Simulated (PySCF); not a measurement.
**Solver options tried on KSr**

Aim: find out which solver settings change the answer for KSr.

Method: each script names its method and basis; program: PySCF 2.14.0.

6 further runs of the same task are left out: 1 for a known fault of the program, 5 that didn't finish.

**1. The system as given**

KSr: 2 atoms, charge 0, spin multiplicity 2.

Bond lengths: K1–Sr2 3.655 Å.

**2. Base script**

input.py reads:

```python
from pyscf import gto, scf

mol = gto.M(
    atom='K 0 0 0; Sr 0 0 3.655',
    basis='crenbl',
    ecp={'K': 'crenbl', 'Sr': 'crenbl'},
    charge=0,
    spin=1,
    verbose=3,
)
mf = scf.UHF(mol)
mf.kernel()
mf.stability(internal=True, external=True)
mf.dip_moment()
print('orbital energies (hartree):', [e[max(0, n-3):n+3].round(4) for e, n in zip(mf.mo_energy, mol.nelec)])
```

On the command line:

```console
OMP_NUM_THREADS=1 python input.py
```

The log of this run is left out.

Base result: E(SCF) = -58.201690 Eh, ⟨S²⟩ = 0.857, μ = 0.47 D, internal stable; real -> complex stable; UHF/UKS -> GHF/GKS stable.

The bond length is a typed value, not an optimised one.

**3. Point-group symmetry on**

Edit 1 changes point-group symmetry: off → on.

input.py, as its differences from that of step 2:

```diff
@@ -8,2 +8,3 @@
     spin=1,
+    symmetry=True,
     verbose=3,
```

On the command line:

```console
OMP_NUM_THREADS=1 python input.py
```

Standard output:

```text
converged SCF energy = -58.2016902548084  <S^2> = 0.85742172  2S+1 = 2.1046821
<class 'pyscf.scf.uhf_symm.SymAdaptedUHF'> wavefunction is stable in the internal stability analysis
<class 'pyscf.scf.uhf_symm.SymAdaptedUHF'> wavefunction is stable in the real -> complex stability analysis
<class 'pyscf.scf.uhf_symm.SymAdaptedUHF'> wavefunction is stable in the UHF/UKS -> GHF/GKS stability analysis
Dipole moment(X, Y, Z, Debye):  0.00000,  0.00000, -0.46983
orbital energies (hartree): [array([-0.9553, -0.2068, -0.1361,  0.0126,  0.0126,  0.0176]), array([-0.9536, -0.9536, -0.1968,  0.0161,  0.0186,  0.0186])]
```

It took 1.4 s on 1 thread of Intel Xeon Platinum 8259CL at 2.50GHz, shared host.

This run: E(SCF) = -58.201690 Eh (no change), ⟨S²⟩ = 0.857, μ = 0.47 D, internal stable; real -> complex stable; UHF/UKS -> GHF/GKS stable (within the imposed point group only).

With symmetry on, only rotations that keep the point group are tested. A lower solution that breaks the symmetry may exist.

**4. Smearing width 0.01 hartree**

Edit 2 changes smearing width: none → 0.01 hartree; step after the SCF: stability → none.

input.py, as its differences from that of step 2:

```diff
@@ -11,4 +11,4 @@
 mf = scf.UHF(mol)
+mf = scf.addons.smearing_(mf, sigma=0.01, method='fermi')
 mf.kernel()
-mf.stability(internal=True, external=True)
 mf.dip_moment()
```

On the command line:

```console
OMP_NUM_THREADS=1 python input.py
```

Standard output:

```text
converged SCF energy = -58.1627027829597  <S^2> = -1.7763568e-14  2S+1 = 1
Dipole moment(X, Y, Z, Debye):  0.00000, -0.00000, -0.19329
orbital energies (hartree): [array([-0.9662, -0.2021, -0.0588,  0.0132,  0.0132,  0.0228]), array([-0.9662, -0.9662, -0.2021, -0.0588,  0.0132,  0.0132])]
```

Wall time 0.99 s (1 thread of Intel Xeon Platinum 8259CL at 2.50GHz, shared host).

This run: E(SCF) = -58.162703 Eh, ⟨S²⟩ = 0.000, μ = 0.19 D.

Smearing with one chemical potential does not keep the typed spin. The energy is that at the smeared occupations, without the entropy term. Smearing with one chemical potential need not keep the typed spin, and ⟨S²⟩ has no meaning at fractional occupations. Both spins end with the same levels: the smearing has lost the typed open shell.

**5. Initial guess random**

Edit 3 changes initial guess: minao → random.

input.py, as its differences from that of step 2:

```diff
@@ -11,2 +11,3 @@
 mf = scf.UHF(mol)
+mf.init_guess = 'random'
 mf.kernel()
```

On the command line:

```console
OMP_NUM_THREADS=1 python input.py
```

Standard output:

```text
converged SCF energy = -58.2016902548083  <S^2> = 0.85742172  2S+1 = 2.1046821
<class 'pyscf.scf.uhf.UHF'> wavefunction is stable in the internal stability analysis
<class 'pyscf.scf.uhf.UHF'> wavefunction is stable in the real -> complex stability analysis
<class 'pyscf.scf.uhf.UHF'> wavefunction is stable in the UHF/UKS -> GHF/GKS stability analysis
Dipole moment(X, Y, Z, Debye): -0.00000, -0.00000, -0.46983
orbital energies (hartree): [array([-0.9553, -0.2068, -0.1361,  0.0126,  0.0126,  0.0176]), array([-0.9536, -0.9536, -0.1968,  0.0161,  0.0186,  0.0186])]
```

It took 1.5 s on 1 thread of Intel Xeon Platinum 8259CL at 2.50GHz, shared host.

Result: E(SCF) = -58.201690 Eh (no change), ⟨S²⟩ = 0.857, μ = 0.47 D, internal stable; real -> complex stable; UHF/UKS -> GHF/GKS stable.

**6. Convergence threshold 1e-16 hartree**

Edit 4 changes convergence threshold: default → 1e-16 hartree.

input.py, as its differences from that of step 2:

```diff
@@ -11,2 +11,3 @@
 mf = scf.UHF(mol)
+mf.conv_tol = 1e-16
 mf.kernel()
```

On the command line:

```console
OMP_NUM_THREADS=1 python input.py
```

Standard output:

```text
converged SCF energy = -58.2016902548117  <S^2> = 0.85742179  2S+1 = 2.1046822
<class 'pyscf.scf.uhf.UHF'> wavefunction is stable in the internal stability analysis
<class 'pyscf.scf.uhf.UHF'> wavefunction is stable in the real -> complex stability analysis
<class 'pyscf.scf.uhf.UHF'> wavefunction is stable in the UHF/UKS -> GHF/GKS stability analysis
Dipole moment(X, Y, Z, Debye):  0.00000, -0.00000, -0.46994
orbital energies (hartree): [array([-0.9553, -0.2068, -0.1361,  0.0126,  0.0126,  0.0176]), array([-0.9536, -0.9536, -0.1968,  0.0161,  0.0186,  0.0186])]
```

Wall time 1.8 s (1 thread of Intel Xeon Platinum 8259CL at 2.50GHz, shared host).

Outcome: E(SCF) = -58.201690 Eh (no change), ⟨S²⟩ = 0.857, μ = 0.47 D, internal stable; real -> complex stable; UHF/UKS -> GHF/GKS stable.

**7. Second-order solver on**

Edit 5 changes second-order solver: off → on.

input.py, as its differences from that of step 2:

```diff
@@ -11,2 +11,3 @@
 mf = scf.UHF(mol)
+mf = mf.newton()
 mf.kernel()
```

On the command line:

```console
OMP_NUM_THREADS=1 python input.py
```

Standard output:

```text
converged SCF energy = -58.2016902547708  <S^2> = 0.85741415  2S+1 = 2.1046749
<class 'pyscf.soscf.newton_ah.SecondOrderUHF'> wavefunction is stable in the internal stability analysis
<class 'pyscf.soscf.newton_ah.SecondOrderUHF'> wavefunction is stable in the real -> complex stability analysis
<class 'pyscf.soscf.newton_ah.SecondOrderUHF'> wavefunction is stable in the UHF/UKS -> GHF/GKS stability analysis
Dipole moment(X, Y, Z, Debye): -0.00000,  0.00000, -0.47021
orbital energies (hartree): [array([-0.9553, -0.2068, -0.1361,  0.0126,  0.0126,  0.0176]), array([-0.9536, -0.9536, -0.1968,  0.0161,  0.0186,  0.0186])]
```

Run time: 1.6 s. Hardware: 1 thread of Intel Xeon Platinum 8259CL at 2.50GHz, shared host.

This run: E(SCF) = -58.201690 Eh (no change), ⟨S²⟩ = 0.857, μ = 0.47 D, internal stable; real -> complex stable; UHF/UKS -> GHF/GKS stable.

**8. Comparison**

```
                                run  E(SCF) (hartree)  from base (eV)  SCF dipole (D)              after the SCF
                               base        -58.201690               0            0.47                     stable
            point-group symmetry on        -58.201690          0.0000            0.47  stable (point group kept)
        smearing width 0.01 hartree        -58.162703  not comparable            0.19                        n/a
               initial guess random        -58.201690          0.0000            0.47                     stable
convergence threshold 1e-16 hartree        -58.201690          0.0000            0.47                     stable
             second-order solver on        -58.201690          0.0000            0.47                     stable
```

Wall time on 1 thread of Intel Xeon Platinum 8259CL at 2.50GHz, shared host, start-up included: base 1.8 s; point-group symmetry on 1.4 s; smearing width 0.01 hartree 0.99 s; initial guess random 1.5 s; convergence threshold 1e-16 hartree 1.8 s; second-order solver on 1.6 s.

What this shows: The SCF energy stays the same, to the digits that matter, with point-group symmetry on or initial guess random or convergence threshold 1e-16 hartree or second-order solver on. PySCF falls back to minao for a guess that it doesn't know or can't read, so that run repeats the base.
